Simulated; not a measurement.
# InGa3As4: what a guessed cell relaxes into

Aim: relax a trial structure of InGa3As4 and see where it ends.

Method: DFT PBE, scalar-relativistic, plane waves, PAW.

### Step 1. The structure to begin with

It takes space group I-42m (No. 121, tetragonal). Conventional cell: a = 5.611 Å, b = 5.611 Å, c = 11.222 Å, α = 90.00°, β = 90.00°, γ = 90.00°. Around In (site symmetry -42m) lie 4 As at 2.43 Å. Ga (site symmetry -4) has 4 As at 2.43 Å as nearest neighbours. Ga (site symmetry -42m) is surrounded by 4 As at 2.43 Å. As (site symmetry m) has 1 In at 2.43 Å and 3 Ga at 2.43 Å as nearest neighbours.

As a file:

```
In Ga As
1.0
    -2.80541    2.80541    5.61082
     2.80541   -2.80541    5.61082
     2.80541    2.80541   -5.61082
In Ga As
1 3 4
Cartesian
  0.0000 0.0000 0.0000
  0.0000 2.8054 2.8054
  0.0000 0.0000 5.6108
  2.8054 0.0000 2.8054
  1.4027 1.4027 1.4027
  1.4027 -1.4027 4.2081
  1.4027 1.4027 7.0135
  -1.4027 1.4027 4.2081
```

The start is an ordering of an alloy on its end members' structure types: elements ordered on the sites of the GaAs type, Ga/In on Ga (I-42m, No. 121).

### Step 2. Probe: one point on a coarse mesh

input.yaml reads:

```yaml
crystal:
  lattice:
    - [-2.80541135, 2.80541135, 5.6108227]
    - [2.80541135, -2.80541135, 5.6108227]
    - [2.80541135, 2.80541135, -5.6108227]
  atoms:
    - { symbol: In, position: [0.0, 0.0, 0.0] }
    - { symbol: Ga, position: [0.75, 0.25, 0.5] }
    - { symbol: Ga, position: [0.5, 0.5, 0.0] }
    - { symbol: Ga, position: [0.25, 0.75, 0.5] }
    - { symbol: As, position: [0.375, 0.375, 0.5] }
    - { symbol: As, position: [0.125, 0.625, 0.0] }
    - { symbol: As, position: [0.875, 0.875, 0.5] }
    - { symbol: As, position: [0.625, 0.125, 0.0] }
basis:
  ecutwfc: 420
kpoints:
  mp_grid: { grid: [4, 4, 4] }
hamiltonian:
  xc: pbe
scf:
  occupations: { method: gaussian, width: 0.1 }
  lower_state_search: "off"
output:
  forces: true
  stress: true
  eigenvalues: true
```

Run with:

```bash
$ dft run input.yaml --threads 1 --pin off --max-ram 2560MiB --backend cpu --events-out ev --progress --plain --runs-dir out
```

Output (excerpt; [...] marks lines left out):

```text
[...]
SCF converged after 7 iterations
Free energy (F): -36372.891514 eV
[...]
E sigma→0 (E₀):  -36372.891514 eV
Fermi energy:    9.582710 eV
[...]
--- Forces (eV/Å), atoms counted from 1 ---
  atom   1  In     0.00000000     0.00000000     0.00000000
  atom   2  Ga     0.00000000     0.00000000     0.00000000
  atom   3  Ga     0.00000000     0.00000000     0.00000000
  atom   4  Ga     0.00000000     0.00000000     0.00000000
  atom   5  As     1.05857451     1.05857451     1.01581902
  atom   6  As    -1.05857451     1.05857451    -1.01581902
  atom   7  As    -1.05857451    -1.05857451     1.01581902
  atom   8  As     1.05857451    -1.05857451    -1.01581902
[...]
--- Stress (GPa, compression-positive) ---
       10.813819       0.000000       0.000000
        0.000000      10.813819      -0.000000
        0.000000      -0.000000      10.780164
  P = ⅓ Tr σ = 10.8026 GPa (108.026 kbar)
--- Band table (eV; the first three rows and the last of 13) ---
[...]
```

It took 25 s on 1 thread of Intel Xeon at 2.50GHz (Skylake/Cascade Lake), shared host; peak memory 0.5 GiB.

The probe gives pressure 10.8 GPa, largest force 1.81 eV/Å, gap on this mesh 0.76 eV. A cheap, loose relaxation comes first.

### Step 3. A loose first relaxation

Changes to input.yaml since step 2:

```diff
@@ -27 +27,6 @@
   eigenvalues: true
+relax:
+  adjacent_minimum: "off"
+  f_tol: 0.04
+  max_steps: 70
+  cell: { stress_tol: 0.4 }
```

Run with:

```bash
$ dft run input.yaml --threads 1 --pin off --max-ram 2560MiB --backend cpu --events-out ev --progress --plain --runs-dir out
```

Output:

```text
Warning: RAYON_NUM_THREADS=1 ignored (pool sized by the plan → 1); use --threads N
Engine: dft, x86_64-unknown-linux-gnu
Pseudopotentials: kind: paw
Pseudopotential: In, paw, valence charge 13, recommended cutoff 420 eV (normal), In.paw
Pseudopotential: Ga, paw, valence charge 13, recommended cutoff 420 eV (normal), Ga.paw
Pseudopotential: As, paw, valence charge 15, recommended cutoff 420 eV (normal), As.paw
Functional definition: PBE
  parameter kappa = 0.804
  parameter beta = 0.06672455060314922
  exchange = pbe_x(kappa = kappa, mu = beta*pi^2/3)
  correlation = pbe_c(beta = beta)
Crystal: 8 atoms, lattice volume = 176.636 Å³
Basis set: ecut = 420 eV, 3467 PW (Γ), exchange–correlation on 96×96×96 points (8 copies of the dense FFT grid, shifted against one another)
Bands: 68, of which v1, the nominal top of the filled ones, is band 56 counted from 1 (55 counted from 0)
Symmetry: 8 space group operations
Space group: I-42m (ITA 121), of the structure as read, at distance tolerance 5.6e-5 Å
k-points: 13 of 64 (time reversal used)
Non-local potential: In, projectors of the file, l = 0: 2, l = 1: 2, l = 2: 2, l = 3: 2
Non-local potential: Ga, projectors of the file, l = 0: 2, l = 1: 2, l = 2: 3, l = 3: 1
Non-local potential: As, projectors of the file, l = 0: 2, l = 1: 2, l = 2: 3, l = 3: 1
PAW form: soft (Blöchl's): semilocal exchange-correlation on the pseudo side does not see the compensation charge
PAW one-centre angular grid: In, 590 points (default); XC on 64 Gauss nodes
PAW one-centre angular grid: Ga, 590 points (default); XC on 64 Gauss nodes
PAW one-centre angular grid: As, 590 points (default); XC on 64 Gauss nodes
Initial density: superposition of atomic densities (neutral atoms: chi_scale 0, normalization atom), corrected by the library's trained network
Initial wavefunctions: pseudopotential atomic-orbital guess
Functional: x = pbe(κ = 0.804, μ = 0.2195149727645171), c = pbe(β = 0.06672455060314922)
SCF iter   1: F=—  HF=-36372.895760 eV  |F-HF|=—  |Δ(HF+E_count)|=         —  Δρ=1.51e-3  dr2=6.80e-3  ethr=1.77e-3  ⟨swp⟩=6.8  Hψ=3485  notcnv=0  defer=4
preconditioner: auto → Resta (q_TF=auto, 2.529 Å⁻¹)  ε∞=3.6  [insulator: Δε(μ)=0.749 eV  Ē_g=14.808 eV  σ=0.100 eV  W_gap=1.00  n_scr=44 (ndim 8)  ℏωp=23.7 eV  f_vac=0.070  D(μ)=0.00/eV (n_scr^D=0)  ε∞_Penn≈3.6]
SCF iter   2: F=—  HF=-36372.891684 eV  |F-HF|=—  |Δ(HF+E_count)|=   4.08e-3  Δρ=7.75e-4  dr2=1.62e-3  ethr=6.07e-6  ⟨swp⟩=2.2  Hψ=1549  notcnv=0  defer=5
SCF iter   3: F=—  HF=-36372.891572 eV  |F-HF|=—  |Δ(HF+E_count)|=   1.12e-4  Δρ=3.59e-4  dr2=2.16e-4  ethr=1.45e-6  ⟨swp⟩=2.0  Hψ=1280  notcnv=0  defer=5
SCF iter   4: F=—  HF=-36372.891469 eV  |F-HF|=—  |Δ(HF+E_count)|=   1.03e-4  Δρ=1.32e-4  dr2=4.66e-5  ethr=1.93e-7  ⟨swp⟩=2.4  Hψ=1463  notcnv=0  defer=5
SCF iter   5: F=—  HF=-36372.891507 eV  |F-HF|=—  |Δ(HF+E_count)|=   3.80e-5  Δρ=4.65e-5  dr2=6.29e-6  ethr=4.16e-8  ⟨swp⟩=2.0  Hψ=1540  notcnv=0  defer=5
SCF iter   6: F=—  HF=-36372.891513 eV  |F-HF|=—  |Δ(HF+E_count)|=   5.51e-6  Δρ=2.20e-5  dr2=1.07e-6  ethr=5.61e-9  ⟨swp⟩=2.0  Hψ=1540  notcnv=0  defer=5
SCF iter   7: F=-36372.891514 eV  HF=-36372.891514 eV  |F-HF|=1.35e-7  |Δ(HF+E_count)|=   1.14e-6  Δρ=6.72e-6  dr2=6.38e-8  ethr=8.93e-11  ⟨swp⟩=7.6  Hψ=4769  notcnv=0
SCF 1 converged in 7 iterations: F = -36372.891514 eV  dr2 = 6.38e-8
relax step   1: F+E_penalty+E_count = -36372.89151392 eV  Δ(F+E_penalty+E_count) = +0.000e0 eV  max|allowed force component| = 1.059e0 eV/Å  Δτ_max = 0.0000 Å  P = +10.803 GPa  Ω = 176.636 Å³  (7 SCF iters, dr2 threshold 1.00e-7 eV, accepted)
Crystal: 8 atoms, lattice volume = 199.730 Å³
Basis set: ecut = 420 eV, 3907 PW (Γ), exchange–correlation on 96×96×96 points (8 copies of the dense FFT grid, shifted against one another)
Initial density: handed on by an earlier stage of this run
Initial wavefunctions: those handed on with the density
iter 1 solved again at ethr=8.99e-5 eV; its pass at ethr=3.10e-3 eV (dr2=1.01e-1 eV) is discarded
SCF iter   1: F=—  HF=-36373.910691 eV  |F-HF|=—  |Δ(HF+E_count)|=         —  Δρ=7.78e-3  dr2=1.01e-1  ethr=8.99e-5  ⟨swp⟩=1.5  Hψ=5086  notcnv=0
preconditioner: auto → Resta (q_TF=auto, 2.478 Å⁻¹)  ε∞=3.4  [insulator: Δε(μ)=0.728 eV  Ē_g=14.248 eV  σ=0.100 eV  W_gap=0.57  n_scr=60 (ndim 8)  ℏωp=22.3 eV  f_vac=0.123  D(μ)=0.47/eV (n_scr^D=0)  ε∞_Penn≈3.4]
SCF iter   2: F=—  HF=-36373.908818 eV  |F-HF|=—  |Δ(HF+E_count)|=   1.87e-3  Δρ=4.50e-3  dr2=3.59e-2  ethr=8.99e-5  ⟨swp⟩=1.0  Hψ=884  notcnv=0
SCF iter   3: F=—  HF=-36373.916578 eV  |F-HF|=—  |Δ(HF+E_count)|=   7.76e-3  Δρ=7.36e-4  dr2=1.54e-3  ethr=3.20e-5  ⟨swp⟩=2.1  Hψ=1642  notcnv=0
SCF iter   4: F=—  HF=-36373.917002 eV  |F-HF|=—  |Δ(HF+E_count)|=   4.25e-4  Δρ=4.26e-4  dr2=4.20e-4  ethr=1.37e-6  ⟨swp⟩=2.0  Hψ=1613  notcnv=0
SCF iter   5: F=—  HF=-36373.917570 eV  |F-HF|=—  |Δ(HF+E_count)|=   5.67e-4  Δρ=1.52e-4  dr2=6.03e-5  ethr=3.75e-7  ⟨swp⟩=2.0  Hψ=1353  notcnv=0
SCF iter   6: F=—  HF=-36373.917636 eV  |F-HF|=—  |Δ(HF+E_count)|=   6.66e-5  Δρ=7.36e-5  dr2=1.21e-5  ethr=5.39e-8  ⟨swp⟩=2.0  Hψ=1353  notcnv=0
SCF iter   7: F=—  HF=-36373.917646 eV  |F-HF|=—  |Δ(HF+E_count)|=   9.80e-6  Δρ=2.23e-5  dr2=8.24e-7  ethr=1.08e-8  ⟨swp⟩=2.3  Hψ=1574  notcnv=0
SCF iter   8: F=-36373.917649 eV  HF=-36373.917648 eV  |F-HF|=1.18e-7  |Δ(HF+E_count)|=   2.31e-6  Δρ=5.36e-6  dr2=5.62e-8  ethr=7.14e-10  ⟨swp⟩=6.8  Hψ=3954  notcnv=0
SCF 2 converged in 8 iterations: F = -36373.917649 eV  dr2 = 5.62e-8
relax step   2: F+E_penalty+E_count = -36373.91764862 eV  Δ(F+E_penalty+E_count) = -1.026e0 eV  max|allowed force component| = 2.861e-1 eV/Å  Δτ_max = 0.1407 Å  P = +0.292 GPa  Ω = 199.730 Å³  energy of the carried Pulay correction = -5.340e-3 eV  (8 SCF iters, dr2 threshold 8.00e-7 eV, accepted)
Crystal: 8 atoms, lattice volume = 201.063 Å³
iter 1 solved again at ethr=1.74e-6 eV; its pass at ethr=3.10e-3 eV (dr2=1.95e-3 eV) is discarded
SCF iter   1: F=—  HF=-36373.939826 eV  |F-HF|=—  |Δ(HF+E_count)|=         —  Δρ=1.19e-3  dr2=1.81e-3  ethr=1.74e-6  ⟨swp⟩=2.1  Hψ=3981  notcnv=0
preconditioner: auto → Resta (q_TF=auto, 2.475 Å⁻¹)  ε∞=3.4  [insulator: Δε(μ)=0.694 eV  Ē_g=14.231 eV  σ=0.100 eV  W_gap=0.60  n_scr=60 (ndim 8)  ℏωp=22.2 eV  f_vac=0.096  D(μ)=0.48/eV (n_scr^D=0)  ε∞_Penn≈3.4]
SCF iter   2: F=—  HF=-36373.939643 eV  |F-HF|=—  |Δ(HF+E_count)|=   1.83e-4  Δρ=6.64e-4  dr2=5.93e-4  ethr=1.62e-6  ⟨swp⟩=1.0  Hψ=884  notcnv=0
SCF iter   3: F=—  HF=-36373.939650 eV  |F-HF|=—  |Δ(HF+E_count)|=   6.41e-6  Δρ=9.06e-5  dr2=1.32e-5  ethr=5.29e-7  ⟨swp⟩=2.0  Hψ=1509  notcnv=0
SCF iter   4: F=—  HF=-36373.939653 eV  |F-HF|=—  |Δ(HF+E_count)|=   3.08e-6  Δρ=4.37e-5  dr2=2.99e-6  ethr=1.18e-8  ⟨swp⟩=2.0  Hψ=1613  notcnv=0
SCF iter   5: F=-36373.939652 eV  HF=-36373.939652 eV  |F-HF|=3.55e-7  |Δ(HF+E_count)|=   6.50e-7  Δρ=1.61e-5  dr2=6.69e-7  ethr=7.14e-10  ⟨swp⟩=7.4  Hψ=4534  notcnv=0
SCF 3 converged in 5 iterations: F = -36373.939652 eV  dr2 = 6.69e-7
relax step   3: F+E_penalty+E_count = -36373.93965186 eV  Δ(F+E_penalty+E_count) = -2.200e-2 eV  max|allowed force component| = 3.974e-2 eV/Å  Δτ_max = 0.0267 Å  P = -0.058 GPa  Ω = 201.063 Å³  energy of the carried Pulay correction = -5.629e-3 eV  (5 SCF iters, dr2 threshold 8.00e-7 eV, accepted)
Initial wavefunctions: pseudopotential atomic-orbital guess (no wavefunctions were taken with the density)
iter 1 solved again at ethr=3.79e-7 eV; its pass at ethr=3.10e-3 eV (dr2=4.25e-4 eV) is discarded
SCF iter   1: F=—  HF=-36373.913249 eV  |F-HF|=—  |Δ(HF+E_count)|=         —  Δρ=9.13e-4  dr2=5.81e-5  ethr=3.79e-7  ⟨swp⟩=2.4  Hψ=5033  notcnv=0
preconditioner: auto → Resta (q_TF=auto, 2.475 Å⁻¹)  ε∞=3.4  [insulator: Δε(μ)=0.700 eV  Ē_g=14.235 eV  σ=0.100 eV  W_gap=0.60  n_scr=60 (ndim 8)  ℏωp=22.2 eV  f_vac=0.095  D(μ)=0.49/eV (n_scr^D=0)  ε∞_Penn≈3.4]
SCF iter   2: F=—  HF=-36373.937550 eV  |F-HF|=—  |Δ(HF+E_count)|=   2.43e-2  Δρ=4.63e-4  dr2=1.30e-5  ethr=5.18e-8  ⟨swp⟩=2.0  Hψ=1220  notcnv=0
SCF iter   3: F=—  HF=-36373.945560 eV  |F-HF|=—  |Δ(HF+E_count)|=   8.01e-3  Δρ=8.68e-5  dr2=1.20e-6  ethr=1.16e-8  ⟨swp⟩=2.0  Hψ=1238  notcnv=0
SCF iter   4: F=—  HF=-36373.945820 eV  |F-HF|=—  |Δ(HF+E_count)|=   2.59e-4  Δρ=1.92e-5  dr2=3.72e-7  ethr=1.07e-9  ⟨swp⟩=2.0  Hψ=1353  notcnv=0
SCF iter   5: F=—  HF=-36373.945826 eV  |F-HF|=—  |Δ(HF+E_count)|=   6.05e-6  Δρ=4.08e-6  dr2=6.74e-8  ethr=3.32e-10  ⟨swp⟩=2.0  Hψ=1353  notcnv=0
SCF iter   6: F=-36373.945826 eV  HF=-36373.945826 eV  |F-HF|=6.18e-9  |Δ(HF+E_count)|=   9.73e-8  Δρ=9.45e-7  dr2=2.43e-9  ethr=4.57e-12  ⟨swp⟩=3.0  Hψ=3444  notcnv=0
SCF 4 converged in 6 iterations: F = -36373.945826 eV  dr2 = 2.43e-9
relax step   4: F+E_penalty+E_count = -36373.94582606 eV  Δ(F+E_penalty+E_count) = -6.174e-3 eV  max|allowed force component| = 3.947e-2 eV/Å  Δτ_max = 0.0000 Å  P = -0.042 GPa  Ω = 201.063 Å³  stress off target by 4.21e-2 GPa  SCF on the basis re-selected at this cell (its energy is not comparable with the rows above)  (6 SCF iters)
basis re-selected at this cell: Δ(F+E_penalty+E_count) = -6.174e-3 eV, ΔP = +0.016 GPa vs the last step (what re-selecting the basis moved, of the pressure what is left beyond the Pulay correction that the steps carried, after the strain that the cell walked since its last selection, with what the two solves' SCF thresholds leave and, on support functions, any second-order correction that the steps lacked; it is no measure of the basis error at this ecutwfc). This SCF's stress stands 4.21e-2 GPa from its target on what of the cell is left free (relax.cell.stress_tol is 4.00e-1 GPa) and its largest allowed force component is 3.95e-2 eV/Å (relax.f_tol is 4.00e-2 eV/Å): within both
SCF converged after 6 iterations
Free energy (F): -36373.945826 eV
Harris-Foulkes:  -36373.945826 eV  (|F-HF|=6.18e-9)
Internal energy: -36373.943396 eV  (E = F + TS)
E sigma→0 (E₀):  -36373.944611 eV
Entropy (-TS):   -0.002430 eV (-0.304 meV/atom)
Fermi energy:    7.421739 eV
--- Per-component energies (eV) ---
  E_band       = -1315.100554
  E_kinetic    = 999.634635
  E_local      = -15386.571141  (includes V_loc(G=0)·N_el)
  E_nonlocal   = -1040.736585
  E_hartree    = 7655.896735
  E_xc         = -737.236325
  E_vxc        = -587.397245  (∫ρ·V_xc dr)
  E_paw        = -17463.874222  (= ΣΔE_a)
  E_vpaw       = -611.825204  (= ΣTr[D̂ρ^β])
  E_aug_tail   = -0.000264  (compensation charges beyond the density's cutoff)
  E_ewald      = -10401.056230
  E_smearing   = -0.002430  (= −TS)
  E_closure    = -0.000000  (closes the sum)
  Σ components = -36373.945826   (vs F -36373.945826, Δ=0.00e0)
--- Forces (eV/Å), atoms counted from 1 ---
  atom   1  In     0.00000000     0.00000000    -0.00000000
  atom   2  Ga     0.00000000    -0.00000000     0.00000000
  atom   3  Ga     0.00000000     0.00000000     0.00000000
  atom   4  Ga     0.00000000     0.00000000     0.00000000
  atom   5  As    -0.03947005    -0.03947005    -0.02908106
  atom   6  As     0.03947005    -0.03947005     0.02908106
  atom   7  As     0.03947005     0.03947005    -0.02908106
  atom   8  As    -0.03947005     0.03947005     0.02908106
  max |Σ_I F_I| component: 2.08e-17 eV/Å
--- Stress (GPa, compression-positive) ---
       -0.042144       0.000000       0.000000
        0.000000      -0.042144      -0.000000
       -0.000000      -0.000000      -0.040561
  P = ⅓ Tr σ = -0.0416 GPa (-0.416 kbar)
--- Band table (eV; the first three rows and the last of 13) ---
  k-point 0: bands = ["-27.6444", "-27.6444", "-27.6440", "-27.6439", "-27.6439", "-27.6438", "-27.6429", "-27.6429", "-27.6394", "-27.6393", "-27.6389", "-27.6389", "-27.6352", "-27.6352", "-27.6351", "-27.6345", "-27.6336", "-27.6334", "-27.6328", "-27.6328", "-7.3767", "-7.3658", "-7.3658", "-7.3061", "-7.3061", "-7.2813", "-7.2718", "-7.2660", "-7.2585", "-7.2581", "-7.2508", "-7.2508", "-7.2475", "-7.2050", "-7.1922", "-6.8924", "-6.8924", "-6.8905", "-6.7928", "-6.7899", "-4.7464", "-2.5992", "-2.5477", "-2.5477", "0.8406", "0.9643", "1.7745", "4.2146", "4.3052", "4.3790", "4.3790", "5.0422", "5.0422", "7.2896", "7.3555", "7.4033", "7.4033", "8.9883", "9.1440", "11.1362", "11.1362", "11.1796", "11.6145", "11.6575", "11.9965", "11.9965", "12.5826", "12.5826"]
  k-point 1: bands = ["-27.6443", "-27.6441", "-27.6440", "-27.6439", "-27.6438", "-27.6437", "-27.6433", "-27.6431", "-27.6393", "-27.6392", "-27.6391", "-27.6390", "-27.6352", "-27.6351", "-27.6350", "-27.6347", "-27.6335", "-27.6333", "-27.6330", "-27.6328", "-7.3682", "-7.3631", "-7.3535", "-7.3233", "-7.3039", "-7.2933", "-7.2689", "-7.2649", "-7.2639", "-7.2554", "-7.2526", "-7.2498", "-7.2489", "-7.2040", "-7.1920", "-6.9006", "-6.8961", "-6.8953", "-6.7915", "-6.7889", "-4.3268", "-2.9274", "-2.9123", "-2.6296", "1.0314", "1.2197", "1.7566", "3.9218", "4.3491", "4.4052", "4.6112", "5.3218", "5.6811", "5.7458", "6.2194", "7.1596", "9.1240", "9.5752", "10.1364", "10.2288", "11.2807", "11.5482", "11.5663", "11.6380", "11.8424", "12.5231", "13.2545", "13.5356"]
  k-point 2: bands = ["-27.6441", "-27.6441", "-27.6440", "-27.6437", "-27.6437", "-27.6437", "-27.6436", "-27.6433", "-27.6394", "-27.6392", "-27.6391", "-27.6390", "-27.6350", "-27.6350", "-27.6350", "-27.6349", "-27.6334", "-27.6334", "-27.6329", "-27.6329", "-7.3625", "-7.3562", "-7.3429", "-7.3423", "-7.3030", "-7.3014", "-7.2722", "-7.2698", "-7.2592", "-7.2556", "-7.2551", "-7.2500", "-7.2466", "-7.2031", "-7.1924", "-6.9063", "-6.9000", "-6.8966", "-6.7899", "-6.7878", "-3.3681", "-3.3178", "-3.2199", "-3.1465", "1.1843", "1.3213", "1.9452", "2.2785", "4.3386", "4.4783", "6.1279", "6.2243", "6.2933", "6.3732", "6.5601", "6.5650", "8.1006", "8.3684", "9.6801", "10.2122", "11.8632", "11.9765", "12.0160", "12.0187", "12.6706", "12.6916", "12.8119", "12.9302"]
  k-point 12: bands = ["-27.6450", "-27.6443", "-27.6442", "-27.6438", "-27.6438", "-27.6432", "-27.6429", "-27.6429", "-27.6400", "-27.6390", "-27.6390", "-27.6386", "-27.6352", "-27.6352", "-27.6349", "-27.6347", "-27.6336", "-27.6334", "-27.6327", "-27.6327", "-7.3733", "-7.3733", "-7.3649", "-7.3029", "-7.3029", "-7.2807", "-7.2783", "-7.2703", "-7.2643", "-7.2605", "-7.2473", "-7.2466", "-7.2466", "-7.2046", "-7.1909", "-6.8985", "-6.8885", "-6.8885", "-6.7930", "-6.7896", "-3.9997", "-3.8431", "-2.5930", "-2.5930", "0.8452", "1.2979", "3.3567", "3.4757", "4.9418", "4.9772", "4.9772", "5.1178", "5.7075", "5.7075", "6.1225", "6.1225", "9.0068", "9.0068", "9.0545", "9.2873", "9.3992", "9.4894", "10.3111", "10.5683", "13.6230", "13.6230", "13.8296", "13.8296"]
--- Relaxed structure (3 steps of the walk, 3 accepted, 1 SCFs on fresh bases) ---
  F+E_penalty+E_count = -36373.94582606 eV   max|allowed force component| = 3.947e-2 eV/Å   (the final SCF, on the basis selected at the relaxed cell)
  cell:  # Å, volume = 201.0629 Å³
    - [-2.9307129562211887, 2.9307129562211887, 5.852284417388591]
    - [2.9307129562211887, -2.9307129562211887, 5.852284417388591]
    - [2.9307129562211887, 2.9307129562211887, -5.852284417388591]
  atoms:
    - { symbol: In, position: [-4.6376179628082185e-19, 7.729363271346955e-20, -6.183490617077632e-19] }
    - { symbol: Ga, position: [0.75, 0.25, 0.5] }
    - { symbol: Ga, position: [0.5, 0.5, -6.183490617077624e-19] }
    - { symbol: Ga, position: [0.25, 0.75, 0.5] }
    - { symbol: As, position: [0.3929841236148056, 0.3929841236148056, 0.5260212828325487] }
    - { symbol: As, position: [0.13303715921774303, 0.6070158763851944, 0.0] }
    - { symbol: As, position: [0.8669628407822569, 0.8669628407822569, 0.4739787171674514] }
    - { symbol: As, position: [0.6070158763851944, 0.13303715921774303, 0.0] }
```

It took 1.9 min on 1 thread of Intel Xeon at 2.50GHz (Skylake/Cascade Lake), shared host; peak memory 0.55 GiB.

Step by step:

| step | energy from step 1 (eV/cell) | largest force component (eV/Å) | pressure (GPa) | volume (Å³) |
| --- | --- | --- | --- | --- |
| 1 | 0.0000 | 1.0586 | 10.80 | 176.64 |
| 2 | -1.0261 | 0.2861 | 0.29 | 199.73 |
| 3 | -1.0481 | 0.0397 | -0.06 | 201.06 |
| 4 | -1.0543 | 0.0395 | -0.04 | 201.06 |

Step 1 is the start. Step 4 repeats the geometry before it on a plane-wave basis chosen anew for that cell, so its energy need not be comparable with the rows above.

Lengths and angles in the start's conventional setting:

|  | before | after | change |
| --- | --- | --- | --- |
| a (Å) | 5.611 | 5.861 | +4.5 % |
| b (Å) | 5.611 | 5.861 | +4.5 % |
| c (Å) | 11.222 | 11.705 | +4.3 % |
| volume (Å³/atom) | 22.08 | 25.13 | +13.8 % |
| shortest distance (Å) | 2.430 | 2.485 | +2.3 % |
| space group (0.01 Å) | I-42m | I-42m | same |

The run keeps the 8 symmetry operations of the start, so it could not have lowered the symmetry.

(Part 1 of 2 ends here.)
